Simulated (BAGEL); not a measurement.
**SiClOF2 (SMILES [O][Si](F)(F)Cl) at UHF/STO-3G (density fitting with qzvpp-jkfit)**

What is the vertical ionisation energy of SiClOF2 at UHF/STO-3G (density fitting with qzvpp-jkfit)? 

The results are computed with BAGEL 1.2.2.

1 further run of the same task is left out (set aside as unsound or not needed).

## (1) The structure to begin with

The species is SiClOF2 (5 atoms), meant as a doublet with charge 0. SMILES: `[O][Si](F)(F)Cl`. The coordinates come from a PBE0-D4/def2-TZVP relaxation.

Bond lengths: O1–Si2 1.641 Å, Si2–F3 1.569 Å, Si2–F4 1.569 Å, Si2–Cl5 2.005 Å. Angles: O1–Si2–F3 112.3°, O1–Si2–F4 112.3°, O1–Si2–Cl5 102.8°, F3–Si2–F4 106.3°, F3–Si2–Cl5 111.7°, F4–Si2–Cl5 111.7°.

## (2) The energy at UHF/STO-3G (density fitting with qzvpp-jkfit)

Contents of input.json:

```json
{ "bagel": [

{
  "title": "molecule",
  "basis": "sto-3g",
  "df_basis": "qzvpp-jkfit",
  "angstrom": true,
  "geometry": [
    { "atom": "O", "xyz": [   -0.173100,    0.048700,    1.622400 ] },
    { "atom": "Si", "xyz": [    0.071000,   -0.092200,    0.005600 ] },
    { "atom": "F", "xyz": [   -0.374600,   -1.493300,   -0.542700 ] },
    { "atom": "F", "xyz": [    1.581700,    0.074400,   -0.383900 ] },
    { "atom": "Cl", "xyz": [   -1.055100,    1.388700,   -0.742800 ] }
  ]
},
{ "title": "uhf", "nopen": 1 },
{ "title": "print", "file": "orbitals.molden", "orbitals": true }

]}
```

Started as:

```
$ BAGEL_NUM_THREADS=1 BAGEL input.json > input.out
```

The log of the run:

```text
* using 1 threads per process

  ===============================================================
  ===============================================================

  *** Geometry ***

  { "atom" : "O", "xyz" : [     -0.327112,      0.092030,      3.065892 ] },
  { "atom" : "Si", "xyz" : [      0.134171,     -0.174233,      0.010582 ] },
  { "atom" : "F", "xyz" : [     -0.707891,     -2.821928,     -1.025554 ] },
  { "atom" : "F", "xyz" : [      2.988980,      0.140596,     -0.725466 ] },
  { "atom" : "Cl", "xyz" : [     -1.993850,      2.624263,     -1.403689 ] },

  Number of auxiliary basis functions:      487

  Since a DF basis is specified, we compute 2- and 3-index integrals:
    o Being stored without compression. Storage requirement is 0.004 GB

  Number of basis functions:       33
  Number of electrons      :       57

    * METHOD: MOLECULE                             0.15

  *** Open-shell HF ***

  === Nuclear Repulsion ===
   309.2970366446

      * DIIS with orbital gradients will be used.

  === UHF iteration (sto-3g) ===
      0      -1010.06686239          0.03242656           0.05
      1      -1010.18831175          0.00550177           0.05
      2      -1010.19223971          0.00131708           0.05
      3      -1010.19265935          0.00051244           0.05
      4      -1010.19277603          0.00019175           0.05
      5      -1010.19280487          0.00013431           0.05
      6      -1010.19282348          0.00005456           0.05
      7      -1010.19282534          0.00000603           0.05
      8      -1010.19282639          0.00000239           0.05
      9      -1010.19282694          0.00000109           0.05
     10      -1010.19282711          0.00000047           0.05
     11      -1010.19282715          0.00000014           0.05
     12      -1010.19282715          0.00000006           0.05
     13      -1010.19282715          0.00000004           0.05
     14      -1010.19282715          0.00000003           0.05
     15      -1010.19282715          0.00000003           0.05
     16      -1010.19282715          0.00000003           0.05
     17      -1010.19282715          0.00000003           0.05
     18      -1010.19282715          0.00000003           0.05
     19      -1010.19282715          0.00000002           0.05
     20      -1010.19282715          0.00000001           0.05
     21      -1010.19282715          0.00000001           0.05
    * SCF iteration converged.

    * S^2 (UHF) is 0.7538

    * Permanent dipole moment:
           (   -0.399883,     0.514451,    -0.156145) a.u.

    * METHOD: UHF                                  1.18

    * METHOD: PRINT                                0.00

  ===============================================================
```

Wall time 1.5 s (1 thread of Arm Neoverse V2, shared host).

## (3) The singlet cation at the same level

Contents of job.json:

```json
{ "bagel": [

{
  "title": "molecule",
  "basis": "sto-3g",
  "df_basis": "qzvpp-jkfit",
  "angstrom": true,
  "geometry": [
    { "atom": "O", "xyz": [      -0.173100,       0.048700,       1.622400 ] },
    { "atom": "Si", "xyz": [       0.071000,      -0.092200,       0.005600 ] },
    { "atom": "F", "xyz": [      -0.374600,      -1.493300,      -0.542700 ] },
    { "atom": "F", "xyz": [       1.581700,       0.074400,      -0.383900 ] },
    { "atom": "Cl", "xyz": [      -1.055100,       1.388700,      -0.742800 ] }
  ]
},

{
  "title": "hf",
  "charge": 1
},

{
  "title": "print",
  "file": "orbitals.molden",
  "orbitals": true
}

]}
```

Started as:

```
$ BAGEL_NUM_THREADS=1 BAGEL job.json > job.out
```

The log of the run:

```text
* using 1 threads per process

  ===============================================================
  ===============================================================

  *** Geometry ***

  { "atom" : "O", "xyz" : [     -0.327112,      0.092030,      3.065892 ] },
  { "atom" : "Si", "xyz" : [      0.134171,     -0.174233,      0.010582 ] },
  { "atom" : "F", "xyz" : [     -0.707891,     -2.821928,     -1.025554 ] },
  { "atom" : "F", "xyz" : [      2.988980,      0.140596,     -0.725466 ] },
  { "atom" : "Cl", "xyz" : [     -1.993850,      2.624263,     -1.403689 ] },

  Number of auxiliary basis functions:      487

  Since a DF basis is specified, we compute 2- and 3-index integrals:
    o Being stored without compression. Storage requirement is 0.004 GB

  Number of basis functions:       33
  Number of electrons      :       57

    * METHOD: MOLECULE                             0.15

  *** RHF ***

  === Nuclear Repulsion ===
   309.2970366446

      * DIIS with orbital gradients will be used.

  === RHF iteration (sto-3g) ===
      0      -1009.54574273          0.01980570           0.02
      1      -1009.71425593          0.00878436           0.02
      2      -1009.74700502          0.00204275           0.03
      3      -1009.75000380          0.00079695           0.02
      4      -1009.75085504          0.00032611           0.03
      5      -1009.75103741          0.00014083           0.02
      6      -1009.75106479          0.00009003           0.02
      7      -1009.75107723          0.00006504           0.02
      8      -1009.75108637          0.00004754           0.02
      9      -1009.75109635          0.00001410           0.03
     10      -1009.75109709          0.00000386           0.02
     11      -1009.75109711          0.00000135           0.02
     12      -1009.75109711          0.00000062           0.02
     13      -1009.75109711          0.00000031           0.02
     14      -1009.75109711          0.00000015           0.02
     15      -1009.75109711          0.00000011           0.03
     16      -1009.75109711          0.00000010           0.03
     17      -1009.75109711          0.00000008           0.03
     18      -1009.75109711          0.00000008           0.02
     19      -1009.75109711          0.00000007           0.03
     20      -1009.75109711          0.00000007           0.02
     21      -1009.75109712          0.00000005           0.02
     22      -1009.75109712          0.00000002           0.02
     23      -1009.75109712          0.00000001           0.02
     24      -1009.75109712          0.00000001           0.02
    * SCF iteration converged.

    * Permanent dipole moment:
           (   -0.178132,     0.402391,    -1.781891) a.u.

    * METHOD: HF                                   0.69

    * METHOD: PRINT                                0.00

  ===============================================================
```

Run time: 0.99 s. Hardware: 1 thread of Arm Neoverse V2, shared host.

## (4) Summary of results

At UHF/STO-3G (density fitting with qzvpp-jkfit):

| quantity | value |
| --- | --- |
| doublet SiClOF2: total energy | -1010.19283 Eh |
| doublet SiClOF2: dipole moment | 1.70 D |
| doublet SiClOF2: ⟨S²⟩ | 0.754 |
| singlet cation: total energy | -1009.75110 Eh |
| singlet cation: HOMO energy | -18.27 eV |
| singlet cation: LUMO energy | -9.45 eV |
| singlet cation: HOMO–LUMO gap | 8.82 eV |
| vertical ionisation energy (to the singlet cation) | 12.020 eV |

In words: The vertical ionisation energy comes to 12.02 eV (277 kcal/mol). Only the singlet of the ionised species was computed; a triplet could lie lower. In a minimal basis such a difference can be off by several eV, whatever the method.
